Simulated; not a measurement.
# ZnCd2Se2S: further runs on a relaxed guess, part 3 of 3

The task, for ZnCd2Se2S: compute bands, density of states and charges, tighten the relaxation and test it by its phonons.

DFT PBE, scalar-relativistic, plane waves, PAW.

**4. Phonons on a q mesh**

Input file input.yaml:

```yaml
crystal:
  lattice:
    - [2.1004344424, 1.2126863907, 10.364489601]
    - [-2.1004344424, 1.2126863907, 10.364489601]
    - [0.0, -2.4253727815, 10.364489601]
  atoms:
    - { symbol: Zn, position: [0.7355471048, 0.7355471048, 0.7355471048] }
    - { symbol: Cd, position: [0.1818927456, 0.1818927456, 0.1818927456] }
    - { symbol: Cd, position: [0.958251474, 0.958251474, 0.958251474] }
    - { symbol: Se, position: [0.8153939034, 0.8153939034, 0.8153939034] }
    - { symbol: Se, position: [0.0445047254, 0.0445047254, 0.0445047254] }
    - { symbol: S, position: [0.264093159, 0.264093159, 0.264093159] }
basis:
  ecutwfc: 420
kpoints:
  mp_grid: { grid: [6, 6, 6] }
hamiltonian:
  xc: pbe
scf:
  occupations: { method: fixed }
output:
  eigenvalues: true
phonons:
  method: dfpt
  dielectric: true
  rigid_motions: translations
  eigenvectors: true
  qmesh: [2, 2, 2]
  temperatures: { t_max: 1000, t_step: 100 }
  qpath:
    path:
      - [[0.0, 0.0, 0.0], [-0.5, -0.5, -0.5], [-0.5, -0.17579329, -0.82420671]]
      - [[-0.17579329, 0.17579329, -0.5], [0.0, 0.0, -0.5], [0.0, 0.0, 0.0], [0.0, 0.33789664, -0.33789664]]
      - [[-0.33789664, 0.0, -0.66210336], [-0.5, 0.0, -0.5], [0.0, 0.0, 0.0]]
    npoints: 8
```

Started as:

```
> dft run input.yaml --threads 1 --pin off --max-ram 2560MiB --backend cpu --events-out ev --progress --plain --runs-dir out
```

Output:

```text
Warning: phonons: the dynamical matrix that this run interpolates holds no multipole term above the dipole-dipole one, and a site of this crystal is no centre of inversion, so its interpolated transverse optical and acoustic branches and sound speeds can stay off near Gamma, and the density of states and the thermodynamics with them. What a run solves at a wave vector of phonons.qpoints, Gamma apart, where the deck admits one, is free of this, and under fd what a larger phonons.supercell samples
Warning: RAYON_NUM_THREADS=1 ignored (pool sized by the plan → 1); use --threads N
Engine: dft, x86_64-unknown-linux-gnu
Pseudopotentials: kind: paw
Pseudopotential: Zn, paw, valence charge 12, recommended cutoff 420 eV (normal), Zn.paw
Pseudopotential: Cd, paw, valence charge 20, recommended cutoff 420 eV (normal), Cd.paw
Pseudopotential: Se, paw, valence charge 16, recommended cutoff 420 eV (normal), Se.paw
Pseudopotential: S, paw, valence charge 6, recommended cutoff 420 eV (normal), S.paw
Functional definition: PBE
  parameter kappa = 0.804
  parameter beta = 0.06672455060314922
  exchange = pbe_x(kappa = kappa, mu = beta*pi^2/3)
  correlation = pbe_c(beta = beta)
Crystal: 6 atoms, lattice volume = 158.401 Å³
Basis set: ecut = 420 eV, 3047 PW (Γ), exchange–correlation on 144×144×144 points (8 copies of the dense FFT grid, shifted against one another)
Bands: 54, of which v1, the nominal top of the filled ones, is band 45 counted from 1 (44 counted from 0)
Symmetry: 6 space group operations
k-points: 68 of 216 (irreducible under 2 space group operations, time reversal used)
Non-local potential: Zn, projectors of the file, l = 0: 2, l = 1: 2, l = 2: 3, l = 3: 1
Non-local potential: Cd, projectors of the file, l = 0: 3, l = 1: 2, l = 2: 2, l = 3: 1
Non-local potential: Se, projectors of the file, l = 0: 2, l = 1: 2, l = 2: 3, l = 3: 1
Non-local potential: S, projectors of the file, l = 0: 2, l = 1: 2, l = 2: 2
PAW form: soft (Blöchl's): semilocal exchange-correlation on the pseudo side does not see the compensation charge
PAW one-centre angular grid: Zn, 590 points (default); XC on 64 Gauss nodes
PAW one-centre angular grid: Cd, 590 points (default); XC on 64 Gauss nodes
PAW one-centre angular grid: Se, 590 points (default); XC on 64 Gauss nodes
PAW one-centre angular grid: S, 110 points (default); XC on 64 Gauss nodes
Initial density: superposition of atomic densities (neutral atoms: chi_scale 0, normalization atom), corrected by the library's trained network
Initial wavefunctions: pseudopotential atomic-orbital guess
Functional: x = pbe(κ = 0.804, μ = 0.2195149727645171), c = pbe(β = 0.06672455060314922)
SCF iter   1: F=—  HF=-31672.045709 eV  |F-HF|=—  |Δ(HF+E_count)|=         —  Δρ=8.38e-4  dr2=3.13e-3  ethr=1.77e-3  ⟨swp⟩=5.0  Hψ=11102  notcnv=0  defer=472
preconditioner: auto → Resta (q_TF=auto, 2.483 Å⁻¹)  ε∞=4.7  [insulator: Δε(μ)=0.648 eV  Ē_g=11.206 eV  n_scr=44 (ndim 8)  ℏωp=21.7 eV  f_vac=0.165  ε∞_Penn≈4.7]
SCF iter   2: F=—  HF=-31672.047097 eV  |F-HF|=—  |Δ(HF+E_count)|=   1.39e-3  Δρ=4.54e-4  dr2=7.30e-4  ethr=3.47e-6  ⟨swp⟩=2.0  Hψ=6383  notcnv=0  defer=476
SCF iter   3: F=—  HF=-31672.047125 eV  |F-HF|=—  |Δ(HF+E_count)|=   2.86e-5  Δρ=2.18e-4  dr2=7.60e-5  ethr=8.11e-7  ⟨swp⟩=2.1  Hψ=5379  notcnv=0  defer=476
SCF iter   4: F=—  HF=-31672.047136 eV  |F-HF|=—  |Δ(HF+E_count)|=   1.09e-5  Δρ=1.09e-4  dr2=2.25e-5  ethr=8.44e-8  ⟨swp⟩=2.1  Hψ=4629  notcnv=0  defer=311
SCF iter   5: F=—  HF=-31672.047125 eV  |F-HF|=—  |Δ(HF+E_count)|=   1.19e-5  Δρ=5.78e-5  dr2=6.52e-6  ethr=2.50e-8  ⟨swp⟩=2.0  Hψ=4377  notcnv=0  defer=234
SCF iter   6: F=—  HF=-31672.047021 eV  |F-HF|=—  |Δ(HF+E_count)|=   1.04e-4  Δρ=1.67e-5  dr2=7.30e-7  ethr=7.24e-9  ⟨swp⟩=2.0  Hψ=4910  notcnv=0  defer=232
SCF iter   7: F=—  HF=-31672.047022 eV  |F-HF|=—  |Δ(HF+E_count)|=   1.19e-6  Δρ=6.37e-6  dr2=9.13e-8  ethr=8.11e-10  ⟨swp⟩=2.0  Hψ=5276  notcnv=0  defer=232
SCF iter   8: F=—  HF=-31672.047022 eV  |F-HF|=—  |Δ(HF+E_count)|=   1.90e-7  Δρ=2.09e-6  dr2=9.40e-9  ethr=1.01e-10  ⟨swp⟩=2.0  Hψ=5616  notcnv=0  defer=232
SCF iter   9: F=—  HF=-31672.047022 eV  |F-HF|=—  |Δ(HF+E_count)|=   1.08e-8  Δρ=7.38e-7  dr2=1.24e-9  ethr=1.04e-11  ⟨swp⟩=2.3  Hψ=5936  notcnv=0  defer=232
SCF iter  10: F=—  HF=-31672.047022 eV  |F-HF|=—  |Δ(HF+E_count)|=   1.72e-9  Δρ=2.81e-7  dr2=1.94e-10  ethr=1.37e-12  ⟨swp⟩=2.0  Hψ=5956  notcnv=0  defer=232
SCF iter  11: F=-31672.047022 eV  HF=-31672.047022 eV  |F-HF|=4.00e-11  |Δ(HF+E_count)|=  2.36e-10  Δρ=1.10e-7  dr2=2.43e-11  ethr=1.00e-12  ⟨swp⟩=11.9  Hψ=21055  notcnv=0
SCF 1 converged in 11 iterations: F = -31672.047022 eV  dr2 = 2.43e-11
NSCF: frozen V_eff on 5 k-points
DFPT response loops at Γ: preconditioner auto → none (the input reference at scf.mixing.eps_inf says where Resta's filter doesn't serve); β = 0.50; Broyden in place of MSR1
the run's response loops start from zero, take more passes and end by a threshold: the memory limit or budget leaves too little room for the subspace of the ground state's own states beside the solves, or none could be made (phonons.method)
WARN: field response: the 6×6×6 k-mesh looks too coarse for the field response at k = (0.0000, 0.0000, 0.0000), direct gap 0.673 eV: take ε∞, Z* and everything formed from them as unconverged in the mesh. The response there varies over an interband length of 2.75 Å as this mesh's differences read it, which a coarse mesh reads short; the mesh's real-space period, 25.2 Å, is under 14 times that, 38.5 Å: for the points inside a basis there was no room: the run's memory limit does not hold the making of the basis; else type a denser kpoints.mp_grid, and compare
NSCF: frozen V_eff on 32 k-points
NSCF: frozen V_eff on 32 k-points
NSCF: frozen V_eff on 136 k-points
DFPT response loops at q = (0, 0, -0.5) (fractional): mixed as the last ones told, above
```

It took 35 min on 1 thread of AMD EPYC 9R45 (Zen 5), shared host.

Time ran out before the run ended; nothing from it is used below.

**5. Phonons at the zone centre**

input.yaml: that of step 4 with these lines changed.

```diff
@@ -27,9 +27 @@
   eigenvectors: true
-  qmesh: [2, 2, 2]
-  temperatures: { t_max: 1000, t_step: 100 }
-  qpath:
-    path:
-      - [[0.0, 0.0, 0.0], [-0.5, -0.5, -0.5], [-0.5, -0.17579329, -0.82420671]]
-      - [[-0.17579329, 0.17579329, -0.5], [0.0, 0.0, -0.5], [0.0, 0.0, 0.0], [0.0, 0.33789664, -0.33789664]]
-      - [[-0.33789664, 0.0, -0.66210336], [-0.5, 0.0, -0.5], [0.0, 0.0, 0.0]]
-    npoints: 8
```

Started as:

```
> dft run input.yaml --threads 1 --pin off --max-ram 2560MiB --backend cpu --events-out ev --progress --plain --runs-dir out
```

Output:

```text
Warning: RAYON_NUM_THREADS=1 ignored (pool sized by the plan → 1); use --threads N
[... 11 set-up lines as earlier in the session ...]
Crystal: 6 atoms, lattice volume = 158.401 Å³
Basis set: ecut = 420 eV, 3047 PW (Γ), exchange–correlation on 144×144×144 points (8 copies of the dense FFT grid, shifted against one another)
Bands: 54, of which v1, the nominal top of the filled ones, is band 45 counted from 1 (44 counted from 0)
[... 1 set-up line as earlier in the session ...]
k-points: 68 of 216 (irreducible under 2 space group operations, time reversal used)
[... 12 set-up lines as earlier in the session ...]
SCF iter   1: F=—  HF=-31672.045709 eV  |F-HF|=—  |Δ(HF+E_count)|=         —  Δρ=8.38e-4  dr2=3.13e-3  ethr=1.77e-3  ⟨swp⟩=5.0  Hψ=11102  notcnv=0  defer=472
preconditioner: auto → Resta (q_TF=auto, 2.483 Å⁻¹)  ε∞=4.7  [insulator: Δε(μ)=0.648 eV  Ē_g=11.206 eV  n_scr=44 (ndim 8)  ℏωp=21.7 eV  f_vac=0.165  ε∞_Penn≈4.7]
SCF iter   2: F=—  HF=-31672.047097 eV  |F-HF|=—  |Δ(HF+E_count)|=   1.39e-3  Δρ=4.54e-4  dr2=7.30e-4  ethr=3.47e-6  ⟨swp⟩=2.0  Hψ=6383  notcnv=0  defer=476
SCF iter   3: F=—  HF=-31672.047125 eV  |F-HF|=—  |Δ(HF+E_count)|=   2.86e-5  Δρ=2.18e-4  dr2=7.60e-5  ethr=8.11e-7  ⟨swp⟩=2.1  Hψ=5379  notcnv=0  defer=476
SCF iter   4: F=—  HF=-31672.047136 eV  |F-HF|=—  |Δ(HF+E_count)|=   1.09e-5  Δρ=1.09e-4  dr2=2.25e-5  ethr=8.44e-8  ⟨swp⟩=2.1  Hψ=4629  notcnv=0  defer=311
SCF iter   5: F=—  HF=-31672.047125 eV  |F-HF|=—  |Δ(HF+E_count)|=   1.19e-5  Δρ=5.78e-5  dr2=6.52e-6  ethr=2.50e-8  ⟨swp⟩=2.0  Hψ=4377  notcnv=0  defer=234
SCF iter   6: F=—  HF=-31672.047021 eV  |F-HF|=—  |Δ(HF+E_count)|=   1.04e-4  Δρ=1.67e-5  dr2=7.30e-7  ethr=7.24e-9  ⟨swp⟩=2.0  Hψ=4910  notcnv=0  defer=232
SCF iter   7: F=—  HF=-31672.047022 eV  |F-HF|=—  |Δ(HF+E_count)|=   1.19e-6  Δρ=6.37e-6  dr2=9.13e-8  ethr=8.11e-10  ⟨swp⟩=2.0  Hψ=5276  notcnv=0  defer=232
SCF iter   8: F=—  HF=-31672.047022 eV  |F-HF|=—  |Δ(HF+E_count)|=   1.90e-7  Δρ=2.09e-6  dr2=9.40e-9  ethr=1.01e-10  ⟨swp⟩=2.0  Hψ=5616  notcnv=0  defer=232
SCF iter   9: F=—  HF=-31672.047022 eV  |F-HF|=—  |Δ(HF+E_count)|=   1.08e-8  Δρ=7.38e-7  dr2=1.24e-9  ethr=1.04e-11  ⟨swp⟩=2.3  Hψ=5936  notcnv=0  defer=232
SCF iter  10: F=—  HF=-31672.047022 eV  |F-HF|=—  |Δ(HF+E_count)|=   1.72e-9  Δρ=2.81e-7  dr2=1.94e-10  ethr=1.37e-12  ⟨swp⟩=2.0  Hψ=5956  notcnv=0  defer=232
SCF iter  11: F=-31672.047022 eV  HF=-31672.047022 eV  |F-HF|=4.00e-11  |Δ(HF+E_count)|=  2.36e-10  Δρ=1.10e-7  dr2=2.43e-11  ethr=1.00e-12  ⟨swp⟩=11.9  Hψ=21055  notcnv=0
SCF 1 converged in 11 iterations: F = -31672.047022 eV  dr2 = 2.43e-11
NSCF: frozen V_eff on 5 k-points
DFPT response loops at Γ: preconditioner auto → none (the input reference at scf.mixing.eps_inf says where Resta's filter doesn't serve); β = 0.50; Broyden in place of MSR1
the run's response loops start from zero, take more passes and end by a threshold: the memory limit or budget leaves too little room for the subspace of the ground state's own states beside the solves, or none could be made (phonons.method)
WARN: field response: the 6×6×6 k-mesh looks too coarse for the field response at k = (0.0000, 0.0000, 0.0000), direct gap 0.673 eV: take ε∞, Z* and everything formed from them as unconverged in the mesh. The response there varies over an interband length of 2.75 Å as this mesh's differences read it, which a coarse mesh reads short; the mesh's real-space period, 25.2 Å, is under 14 times that, 38.5 Å: for the points inside a basis there was no room: the run's memory limit does not hold the making of the basis; else type a denser kpoints.mp_grid, and compare
```

Run time: 12 min. Hardware: 1 thread of AMD EPYC 9R45 (Zen 5), shared host.

Time ran out before the run ended; nothing from it is used below.

**6. Results**

What follows sums up all 3 parts.

| quantity | value |
| --- | --- |
| gap | 0.67 eV, direct on the path |
| Bader charges | Zn +0.76, Cd +0.75 to +0.82, Se -0.75 to -0.73, S -0.86 e |

What this shows: It has a gap of 0.67 eV, with the valence top at Γ and the conduction bottom at Γ on the path. Of the projected weight, the top eV of the valence band is Se 4p (76 %), and the lowest eV of the conduction band Cd 5s (37 %) and Zn 4s (21 %). Bader charges of up to 0.9 e point to polar bonding.
